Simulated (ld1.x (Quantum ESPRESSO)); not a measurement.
**Pseudopotential generation for Re: TM, PBEsol**

Aim: build the potential from the settings below, then test how well it stands in for the atom: other configurations, scattering, ghost states and the plane-wave cutoff that it needs.

Method: ld1.x (Quantum ESPRESSO) 7.5, PBEsol, scalar-relativistic.

## (1) The atom and the settings

Typed settings, in words:

* element: rhenium (Re, Z = 75)
* type: norm-conserving Troullier–Martins (Kleinman–Bylander form)
* frozen core: [Kr] 4d10 4f14
* valence charge: 15
* reference configuration: 5s2 5p6 5d5 6s2 6p0
* partial waves: 5s (bound): rc 1.55 bohr; 5p (bound): rc 1.65 bohr; 5d (bound): rc 2.20 bohr
* occupied shells without a wave: 6s
* local potential: all-electron potential smoothed inside 1.50 bohr (lloc = -2)
* core correction: Bessel-smoothed model core inside 0.70 bohr

## (2) The generation run

Re.in

```
 &input
   title='Re', zed=75., rel=1, dft='PBESOL', iswitch=3,
   config='[Xe] 4f14 5d5 6s2 6p0',
   nld=3, rlderiv=2.40, eminld=-8.0, emaxld=5.0, deld=0.04
 /
 &inputp
   pseudotype=2, tm=.true., lloc=-2, rcloc=1.50,
   nlcc=.true., new_core_ps=.true., rcore=0.70,
   file_pseudopw='Re.UPF', file_wfcaegen='ae.wfc', file_wfcncgen='nc.wfc', file_beta='beta', file_chi='chi'
 /
3
5S  1  0   2.00   0.00  1.55  1.55  0.0
5P  2  1   6.00   0.00  1.65  1.65  0.0
5D  3  2   5.00   0.00  2.20  2.20  0.0
 &test
   configts(1)='5s2 5p6 5d5 6s2 6p0'
 /
```

Run with:

```bash
$ ld1.x < Re.in > Re.out
```

What the program wrote to Re.out (without the banner and most projector matrices):

```text
     Program LD1 v.7.5
     --------------------------- All-electron run ----------------------------

     Re
     scalar relativistic calculation

     atomic number is 75.00
     dft =PBESOL   lsd =0 sic =0 latt =0  beta=0.20 tr2=1.0E-14
     Exchange-correlation= PBESOL
                           (   1   4  10   8   0   0   0)
     mesh =1275 r(mesh) = 100.23444 a.u. xmin = -7.00 dx = 0.01250
     1 Ry =  13.60569312 eV, c = 137.03599908

     n l     nl                  e(Ry)          e(Ha)          e(eV)
     1 0     1S 1( 2.00)     -5265.5459     -2632.7729    -71641.4012
     2 0     2S 1( 2.00)      -912.9627      -456.4814    -12421.4910
     2 1     2P 1( 6.00)      -796.7506      -398.3753    -10840.3439
     3 0     3S 1( 2.00)      -211.3515      -105.6757     -2875.5831
     3 1     3P 1( 6.00)      -177.0919       -88.5460     -2409.4580
     4 0     4S 1( 2.00)       -44.0818       -22.0409      -599.7640
     4 1     4P 1( 6.00)       -32.8450       -16.4225      -446.8787
     3 2     3D 1(10.00)      -138.2590       -69.1295     -1881.1096
     5 0     5S 1( 2.00)        -6.2688        -3.1344       -85.2917
     5 1     5P 1( 6.00)        -3.4567        -1.7284       -47.0313
     4 2     4D 1(10.00)       -18.7546        -9.3773      -255.1689
     4 3     4F 1(14.00)        -3.1123        -1.5562       -42.3453
     5 2     5D 1( 5.00)        -0.3968        -0.1984        -5.3984
     6 0     6S 1( 2.00)        -0.4395        -0.2198        -5.9804
     6 1     6P 1( 0.00)        -0.0945        -0.0473        -1.2860

     final scf error:  6.9E-15 reached in  26 iterations

     Etot =  -33374.768986 Ry,  -16687.384493 Ha, -454086.864870 eV

     Ekin =   36886.628512 Ry,   18443.314256 Ha,  501868.147879 eV
     Encl =  -82633.710760 Ry,  -41316.855380 Ha,-1124288.910215 eV
     Eh   =   13023.373564 Ry,    6511.686782 Ha,  177192.024134 eV
     Exc  =    -651.060302 Ry,    -325.530151 Ha,   -8858.126668 eV

     normalization and overlap integrals

     s(1S/1S) =  1.000000  <r> =   0.0180  <r2> =    0.0004  r(max) =   0.0112
     s(2S/2S) =  1.000000  <r> =   0.0762  <r2> =    0.0069  r(max) =   0.0644
     s(2P/2P) =  1.000000  <r> =   0.0684  <r2> =    0.0057  r(max) =   0.0527
     s(3S/3S) =  1.000000  <r> =   0.1975  <r2> =    0.0446  r(max) =   0.1818
     s(3P/3P) =  1.000000  <r> =   0.1979  <r2> =    0.0454  r(max) =   0.1795
     s(4S/4S) =  1.000000  <r> =   0.4406  <r2> =    0.2192  r(max) =   0.4148
     s(4P/4P) =  1.000000  <r> =   0.4687  <r2> =    0.2499  r(max) =   0.4306
     s(3D/3D) =  1.000000  <r> =   0.1793  <r2> =    0.0377  r(max) =   0.1470
     s(5S/5S) =  1.000000  <r> =   1.0353  <r2> =    1.2042  r(max) =   0.9347
     s(5P/5P) =  1.000000  <r> =   1.2079  <r2> =    1.6547  r(max) =   1.0592
     s(4D/4D) =  1.000000  <r> =   0.5001  <r2> =    0.2897  r(max) =   0.4415
     s(4F/4F) =  1.000000  <r> =   0.5806  <r2> =    0.4194  r(max) =   0.4148
     s(5D/5D) =  1.000000  <r> =   1.9310  <r2> =    4.5384  r(max) =   1.4298
     s(6S/6S) =  1.000000  <r> =   3.0571  <r2> =   10.6852  r(max) =   2.5728
     s(6P/6P) =  1.000000  <r> =   4.7027  <r2> =   26.2056  r(max) =   3.6057

     ------------------------ End of All-electron run ------------------------

     --------------------- Generating NC pseudopotential ---------------------

      Generating local potential from pseudized AE potential:
      Matching radius rcloc =   1.5000
      Enforcing V''(0)=0 (lloc=-2)

      Local pseudo, rcloc= 1.503 Estimated cut-off energy=    14.14 Ry

      Computing core charge for nlcc:

       r > 0.70 : true rho core
      Core charge pseudized with two Bessel functions
      Integrated core pseudo-charge :  40.85

      Wfc   5S  rcut= 1.541  Using Troullier-Martins method

      Wfc   5P  rcut= 1.661  Using Troullier-Martins method

      Wfc   5D  rcut= 2.187  Using Troullier-Martins method

     ------------------- End of pseudopotential generation -------------------

     [... the all-electron block is printed once more ...]


     Computing logarithmic derivative in   2.40195
     Computing logarithmic derivative in   2.40195
     Computing the partial wave expansion
     R is outside the sphere for l=    0 j= 0.00
     R is outside the sphere for l=    1 j= 0.00
     R is outside the sphere for l=    2 j= 0.00

     ---------------------- Testing the pseudopotential ----------------------

     Re
     scalar relativistic calculation

     atomic number is 75.00   valence charge is 15.00
     dft =PBESOL   lsd =0 sic =0 latt =0  beta=0.20 tr2=1.0E-14
     mesh =1275 r(mesh) = 100.23444 xmin = -7.00 dx = 0.01250

     n l     nl             e AE (Ry)        e PS (Ry)    De AE-PS (Ry)
     1 0     5S   1( 2.00)       -6.26883       -6.26883        0.00000
     2 1     5P   1( 6.00)       -3.45674       -3.45675        0.00001
     3 2     5D   1( 5.00)       -0.39678       -0.39678        0.00000
     2 0     6S   1( 2.00)       -0.43955       -0.36556       -0.07399  !
     3 1     6P   1( 0.00)       -0.09452       -0.10920        0.01467  !

     eps = 3.6E-15  iter = 17

     Etot =  -33374.768986 Ry,  -16687.384493 Ha, -454086.864870 eV
     Etotps =  -338.241201 Ry,    -169.120601 Ha,   -4602.005985 eV

     Ekin =      46.569571 Ry,      23.284785 Ha,     633.611287 eV
     Encl =    -304.817462 Ry,    -152.408731 Ha,   -4147.252851 eV
     Ehrt =     125.406280 Ry,      62.703140 Ha,    1706.239366 eV
     Ecxc =    -203.545669 Ry,    -101.772834 Ha,   -2769.379902 eV
     (Ecc =    -180.069416 Ry,     -90.034708 Ha,   -2449.969212 eV)
     Epseu=      -1.853921 Ry,      -0.926961 Ha,     -25.223885 eV

     ---------------------- End of pseudopotential test ----------------------
```

It took 4.8 s on 1 thread of Intel Xeon Platinum 8259CL at 2.50GHz, shared host. This counts the later configuration tests of the new file too.

Partial waves on a coarse radial grid (AE all-electron, PS pseudo):

```tsv
r (bohr)	5d AE	5d PS	5s AE	5s PS
0.110	0.2312	0.0020	0.2722	0.1344
0.220	-0.0450	0.0155	0.0185	0.2711
0.330	-0.3207	0.0495	-0.6220	0.4119
0.440	-0.3144	0.1089	-0.4148	0.5578
0.550	-0.1367	0.1930	0.1636	0.7066
0.660	0.0901	0.2957	0.6875	0.8507
0.770	0.3017	0.4073	1.0164	0.9749
0.880	0.4736	0.5163	1.1573	1.0587
0.990	0.6010	0.6122	1.1615	1.0837
1.100	0.6879	0.6878	1.0824	1.0433
1.210	0.7410	0.7395	0.9609	0.9484
1.320	0.7678	0.7680	0.8251	0.8230
1.430	0.7747	0.7763	0.6916	0.6915
1.540	0.7671	0.7690	0.5693	0.5693
1.650	0.7492	0.7506	0.4624	0.4624
1.760	0.7244	0.7252	0.3716	0.3716
1.870	0.6952	0.6954	0.2962	0.2962
1.980	0.6633	0.6634	0.2344	0.2344
2.090	0.6301	0.6301	0.1847	0.1847
2.200	0.5965	0.5965	0.1448	0.1448
2.310	0.5632	0.5632	0.1131	0.1131
2.420	0.5306	0.5306	0.0881	0.0881
2.530	0.4990	0.4990	0.0685	0.0685
2.640	0.4686	0.4686	0.0531	0.0531
2.750	0.4395	0.4395	0.0411	0.0411
2.860	0.4118	0.4118	0.0317	0.0317
```

## (3) Configuration tests

Re.test.in

```
 &input
   title='Re', zed=75., rel=1, dft='PBESOL', iswitch=2,
   config='[Xe] 4f14 5d5 6s2 6p0'
 /
 &test
   file_pseudo='Re.UPF', nconf=8,
   configts(1)='5s2 5p6 5d5 6s2 6p0',
   configts(2)='5s2 5p6 5d5 6s1 6p0',
   configts(3)='5s2 5p6 5d5 6s0 6p0',
   configts(4)='5s2 5p6 5d4 6s0 6p0',
   configts(5)='5s2 5p5 5d5 6s2 6p0',
   configts(6)='5s2 5p6 5d5 6s1 6p1',
   configts(7)='5s2 5p6 5d4 6s2 6p1',
   configts(8)='5s2 5p6 5d6 6s1 6p0'
 /
```

Run with:

```bash
$ ld1.x < Re.test.in > Re.test.out
```

Re.test.out, the pseudopotential blocks:

```text
     ---------------------- Testing the pseudopotential ----------------------

     Re
     scalar relativistic calculation

     atomic number is 75.00   valence charge is 15.00
     dft =PBESOL   lsd =0 sic =0 latt =0  beta=0.20 tr2=1.0E-14
     mesh =1275 r(mesh) = 100.23444 xmin = -7.00 dx = 0.01250

     n l     nl             e AE (Ry)        e PS (Ry)    De AE-PS (Ry)
     1 0     5S   1( 2.00)       -6.26883       -6.26883        0.00000
     2 1     5P   1( 6.00)       -3.45674       -3.45675        0.00001
     3 2     5D   1( 5.00)       -0.39678       -0.39678        0.00000
     2 0     6S   1( 2.00)       -0.43955       -0.36556       -0.07399  !
     3 1     6P   1( 0.00)       -0.09452       -0.10920        0.01467  !

     eps = 3.6E-15  iter = 17

     Etot =  -33374.768986 Ry,  -16687.384493 Ha, -454086.864870 eV
     Etotps =  -338.241201 Ry,    -169.120601 Ha,   -4602.005985 eV

     Ekin =      46.569571 Ry,      23.284785 Ha,     633.611287 eV
     Encl =    -304.817462 Ry,    -152.408731 Ha,   -4147.252851 eV
     Ehrt =     125.406280 Ry,      62.703140 Ha,    1706.239366 eV
     Ecxc =    -203.545669 Ry,    -101.772834 Ha,   -2769.379902 eV
     (Ecc =    -180.069416 Ry,     -90.034708 Ha,   -2449.969212 eV)
     Epseu=      -1.853921 Ry,      -0.926961 Ha,     -25.223885 eV

     ---------------------- End of pseudopotential test ----------------------

     ---------------------- Testing the pseudopotential ----------------------

     Re
     [...]
     n l     nl             e AE (Ry)        e PS (Ry)    De AE-PS (Ry)
     1 0     5S   1( 2.00)       -6.84135       -6.81159       -0.02976  !
     2 1     5P   1( 6.00)       -4.03112       -4.00168       -0.02943  !
     3 2     5D   1( 5.00)       -0.95461       -0.93257       -0.02204  !
     2 0     6S   1( 1.00)       -0.93554       -0.84270       -0.09283  !
     3 1     6P   1( 0.00)       -0.50957       -0.53905        0.02948  !

     eps = 3.8E-15  iter = 11

     Etot =  -33374.086003 Ry,  -16687.043002 Ha, -454077.572420 eV
     Etotps =  -337.641893 Ry,    -168.820946 Ha,   -4593.851977 eV
     dEtot_ae =       0.682982 Ry
     dEtot_ps =       0.599309 Ry,   Delta E=       0.083674 Ry

     [...]
     ---------------------- End of pseudopotential test ----------------------

     ---------------------- Testing the pseudopotential ----------------------

     Re
     [...]
     n l     nl             e AE (Ry)        e PS (Ry)    De AE-PS (Ry)
     1 0     5S   1( 2.00)       -7.49055       -7.42584       -0.06470  !
     2 1     5P   1( 6.00)       -4.68051       -4.61742       -0.06309  !
     3 2     5D   1( 5.00)       -1.57624       -1.53192       -0.04432  !
     2 0     6S   1( 0.00)       -1.47335       -1.36682       -0.10654  !
     3 1     6P   1( 0.00)       -0.97572       -1.02758        0.05185  !

     eps = 8.7E-15  iter =  9

     Etot =  -33372.884760 Ry,  -16686.442380 Ha, -454061.228672 eV
     Etotps =  -336.540227 Ry,    -168.270113 Ha,   -4578.863047 eV
     dEtot_ae =       1.884226 Ry
     dEtot_ps =       1.700975 Ry,   Delta E=       0.183251 Ry

     [...]
     ---------------------- End of pseudopotential test ----------------------

     ---------------------- Testing the pseudopotential ----------------------

     Re
     [...]
     n l     nl             e AE (Ry)        e PS (Ry)    De AE-PS (Ry)
     1 0     5S   1( 2.00)       -8.45792       -8.38072       -0.07720  !
     2 1     5P   1( 6.00)       -5.62786       -5.55377       -0.07408  !
     3 2     5D   1( 4.00)       -2.43189       -2.37940       -0.05249  !
     2 0     6S   1( 0.00)       -2.15626       -2.02249       -0.13377  !
     3 1     6P   1( 0.00)       -1.56594       -1.65133        0.08539  !

     eps = 1.8E-15  iter =  9

     Etot =  -33370.888725 Ry,  -16685.444363 Ha, -454034.071239 eV
     Etotps =  -334.592314 Ry,    -167.296157 Ha,   -4552.360343 eV
     dEtot_ae =       3.880260 Ry
     dEtot_ps =       3.648887 Ry,   Delta E=       0.231373 Ry

     [...]
     ---------------------- End of pseudopotential test ----------------------

     ---------------------- Testing the pseudopotential ----------------------

     Re
     [...]
     n l     nl             e AE (Ry)        e PS (Ry)    De AE-PS (Ry)
     1 0     5S   1( 2.00)       -7.21246       -7.24145        0.02898  !
     2 1     5P   1( 5.00)       -4.36186       -4.38075        0.01888  !
     3 2     5D   1( 5.00)       -1.17179       -1.17601        0.00422
     2 0     6S   1( 2.00)       -1.03082       -0.92492       -0.10590  !
     3 1     6P   1( 0.00)       -0.56307       -0.61145        0.04838  !

     eps = 4.2E-15  iter = 15

     Etot =  -33370.877171 Ry,  -16685.438586 Ha, -454033.914034 eV
     Etotps =  -334.336447 Ry,    -167.168223 Ha,   -4548.879095 eV
     dEtot_ae =       3.891815 Ry
     dEtot_ps =       3.904754 Ry,   Delta E=      -0.012940 Ry

     [...]
     ---------------------- End of pseudopotential test ----------------------

     ---------------------- Testing the pseudopotential ----------------------

     Re
     [...]
     n l     nl             e AE (Ry)        e PS (Ry)    De AE-PS (Ry)
     1 0     5S   1( 2.00)       -6.39376       -6.33699       -0.05677  !
     2 1     5P   1( 6.00)       -3.58205       -3.52838       -0.05367  !
     3 2     5D   1( 5.00)       -0.50956       -0.46750       -0.04206  !
     2 0     6S   1( 1.00)       -0.52263       -0.41799       -0.10464  !
     3 1     6P   1( 1.00)       -0.15586       -0.15091       -0.00495

     eps = 3.0E-15  iter = 17

     Etot =  -33374.413070 Ry,  -16687.206535 Ha, -454082.022393 eV
     Etotps =  -337.979372 Ry,    -168.989686 Ha,   -4598.443619 eV
     dEtot_ae =       0.355915 Ry
     dEtot_ps =       0.261829 Ry,   Delta E=       0.094086 Ry

     [...]
     ---------------------- End of pseudopotential test ----------------------

     ---------------------- Testing the pseudopotential ----------------------

     Re
     [...]
     n l     nl             e AE (Ry)        e PS (Ry)    De AE-PS (Ry)
     1 0     5S   1( 2.00)       -6.57764       -6.54846       -0.02918  !
     2 1     5P   1( 6.00)       -3.75199       -3.72544       -0.02655  !
     3 2     5D   1( 4.00)       -0.62612       -0.60328       -0.02284  !
     2 0     6S   1( 2.00)       -0.57352       -0.46410       -0.10942  !
     3 1     6P   1( 1.00)       -0.17608       -0.18004        0.00397

     eps = 7.4E-15  iter = 18

     Etot =  -33374.393836 Ry,  -16687.196918 Ha, -454081.760703 eV
     Etotps =  -337.886384 Ry,    -168.943192 Ha,   -4597.178447 eV
     dEtot_ae =       0.375149 Ry
     dEtot_ps =       0.354818 Ry,   Delta E=       0.020332 Ry

     [...]
     ---------------------- End of pseudopotential test ----------------------

     ---------------------- Testing the pseudopotential ----------------------

     Re
     [...]
     n l     nl             e AE (Ry)        e PS (Ry)    De AE-PS (Ry)
     1 0     5S   1( 2.00)       -6.11021       -6.08487       -0.02534  !
     2 1     5P   1( 6.00)       -3.30871       -3.28384       -0.02488  !
     3 2     5D   1( 6.00)       -0.29626       -0.27829       -0.01798  !
     2 0     6S   1( 1.00)       -0.39189       -0.31931       -0.07258  !
     3 1     6P   1( 0.00)       -0.07507       -0.08183        0.00676  !

     eps = 6.1E-15  iter = 16

     Etot =  -33374.699149 Ry,  -16687.349574 Ha, -454085.914690 eV
     Etotps =  -338.234729 Ry,    -169.117365 Ha,   -4601.917932 eV
     dEtot_ae =       0.069837 Ry
     dEtot_ps =       0.006472 Ry,   Delta E=       0.063365 Ry

     [...]
     ---------------------- End of pseudopotential test ----------------------
```

Energies count from the reference configuration 5s2 5p6 5d5 6s2 6p0; the error is all-electron less pseudo.

```tsv
valence configuration	charge	ΔE all-electron (eV)	error AE − PS (meV)
5s2 5p6 5d5 6s1 6p0	+1	9.292	+1138
5s2 5p6 5d5 6s0 6p0	+2	25.636	+2493
5s2 5p6 5d4 6s0 6p0	+3	52.794	+3148
5s2 5p5 5d5 6s2 6p0	+1	52.951	-176
5s2 5p6 5d5 6s1 6p1	0	4.842	+1280
5s2 5p6 5d4 6s2 6p1	0	5.104	+277
5s2 5p6 5d6 6s1 6p0	0	0.950	+862
```

## (4) Scattering by logarithmic derivatives

Taken from the files of the generation run. The phase is arctan(r·u′/u) with u = r·R, unwrapped, with energies in Ry. A pole is an energy at which the radial function vanishes at the test radius. The pseudo phase is shifted by a multiple of π to meet the all-electron one at the reference energy. Levels narrower than the energy grid can be missing from the poles. The last column is the largest difference on the grid between −1 and +1 Ry.

| channel | radius (bohr) | reference (Ry) | poles AE | poles PS | window around the reference with phases within 0.05 rad (Ry) | largest difference near zero (rad) |
| --- | --- | --- | --- | --- | --- | --- |
| s | 2.40 | -6.27 | -6.22, 3.15 | -6.22, 4.50 | below -1.5 | 0.569 |
| p | 2.40 | -3.46 | -3.30 | -3.30, 3.69 | below -0.3 | 0.516 |
| d | 2.40 | -0.40 | 0.42 | 0.42 | below 3.7 | 0.000 |

Phases (rad) along the scan:

```tsv
E (Ry)	s AE	s PS	p AE	p PS
-8.00	1.403	1.404	1.411	1.411
-7.52	1.394	1.394	1.405	1.405
-7.04	1.379	1.380	1.397	1.397
-6.56	1.334	1.334	1.389	1.389
-6.08	-1.693	-1.692	1.379	1.378
-5.60	-1.747	-1.746	1.365	1.365
-5.12	-1.767	-1.765	1.348	1.347
-4.64	-1.784	-1.782	1.319	1.319
-4.16	-1.803	-1.800	1.259	1.257
-3.68	-1.825	-1.820	0.768	0.763
-3.20	-1.852	-1.846	-1.633	-1.634
-2.72	-1.888	-1.878	-1.743	-1.745
-2.24	-1.940	-1.922	-1.792	-1.796
-1.76	-2.017	-1.985	-1.835	-1.841
-1.28	-2.151	-2.083	-1.882	-1.893
-0.80	-2.422	-2.256	-1.945	-1.966
-0.32	-3.032	-2.603	-2.039	-2.085
0.16	-3.835	-3.266	-2.200	-2.317
0.64	-4.258	-3.916	-2.524	-2.870
1.12	-4.450	-4.252	-3.186	-3.756
1.60	-4.554	-4.420	-3.892	-4.248
2.08	-4.621	-4.518	-4.251	-4.460
2.56	-4.668	-4.581	-4.426	-4.572
3.04	-4.705	-4.626	-4.526	-4.643
3.52	-4.736	-4.660	-4.590	-4.696
4.00	-4.764	-4.688	-4.636	-4.740
4.48	-4.792	-4.711	-4.671	-4.782
4.96	-4.820	-4.732	-4.700	-4.826
```

## (5) Plane-wave convergence, by spherical Bessel functions

This step uses the generator's waves and projectors in a separate script. Basis: spherical Bessel functions vanishing at 20 bohr, q² up to the cutoff; potential fixed at the reference.

All-electron valence levels (Ry): 5s -6.2688, 6s -0.4395, 5p -3.4567, 6p -0.0945, 5d -0.3968. The lowest levels of each channel (Ry) by cutoff; the last column sums, over occupied levels, occupation times the distance from the level at 400 Ry. A positive value at high cutoff is not a bound level.

```tsv
cutoff (Ry)	s #1	s #2	s #3	p #1	p #2	d #1	f #1	Σ f·Δε (mRy)
8	-30.0439	-5.2808	-0.1630	-2.7395	-0.0500	-0.0681	0.1120	8328.6
15	-131.5212	-5.8663	-0.2668	-3.3960	-0.0941	-0.2793	0.1120	1954.9
21	-231.3095	-6.1292	-0.3272	-3.4427	-0.1046	-0.3719	0.1120	564.9
35	-288.3320	-6.2544	-0.3616	-3.4503	-0.1091	-0.3965	0.1120	77.0
50	-295.4722	-6.2589	-0.3629	-3.4562	-0.1092	-0.3967	0.1120	28.6
70	-314.1254	-6.2673	-0.3651	-3.4565	-0.1092	-0.3968	0.1120	5.7
90	-316.5355	-6.2685	-0.3655	-3.4567	-0.1092	-0.3968	0.1120	1.1
100	-316.6891	-6.2685	-0.3655	-3.4567	-0.1092	-0.3968	0.1120	0.9
120	-317.6652	-6.2687	-0.3655	-3.4567	-0.1092	-0.3968	0.1120	0.3
400	-318.1198	-6.2688	-0.3656	-3.4567	-0.1092	-0.3968	0.1120	0.0
```

The sum stays within 10 mRy from 70 Ry and within 1 mRy from 100 Ry. The sum leaves out empty levels, which can need more. Ghost test: ghost state, bound below the all-electron valence or empty levels of the same l: s at -4328.2 eV.

## (6) Outcome

```
                                                quantity                               value
               cutoffs for 10 and 1 mRy, occupied levels                    70 Ry and 100 Ry
                                            bound ghosts                    s at -4328.24 eV
                       largest miss of a reference level                       1007 meV (6s)
                            largest test error (AE − PS)  +3148 meV, for 5s2 5p6 5d4 6s0 6p0
largest phase difference near zero energy, channels read                           0.569 rad
```

In words: It has a bound ghost (s), a state that the atom doesn't have, and that rules the file out. Already in the reference configuration the 6s level is off by 1007 meV; it has no partial wave or projector of its own. The worst unpolarised test, 5s2 5p6 5d4 6s0 6p0, is off by 3148 meV on 52.8 eV; by total energies transferability rates as poor. That test lies far up in energy; among those under 40 eV, nearer to bonding, the largest error is 2493 meV. The potential is of middling hardness: the looser tolerance needs 70 Ry. Of the channels read, s scatters worst near zero energy, by up to 0.57 rad. These are tests on the free atom; a crystal test is still owed.
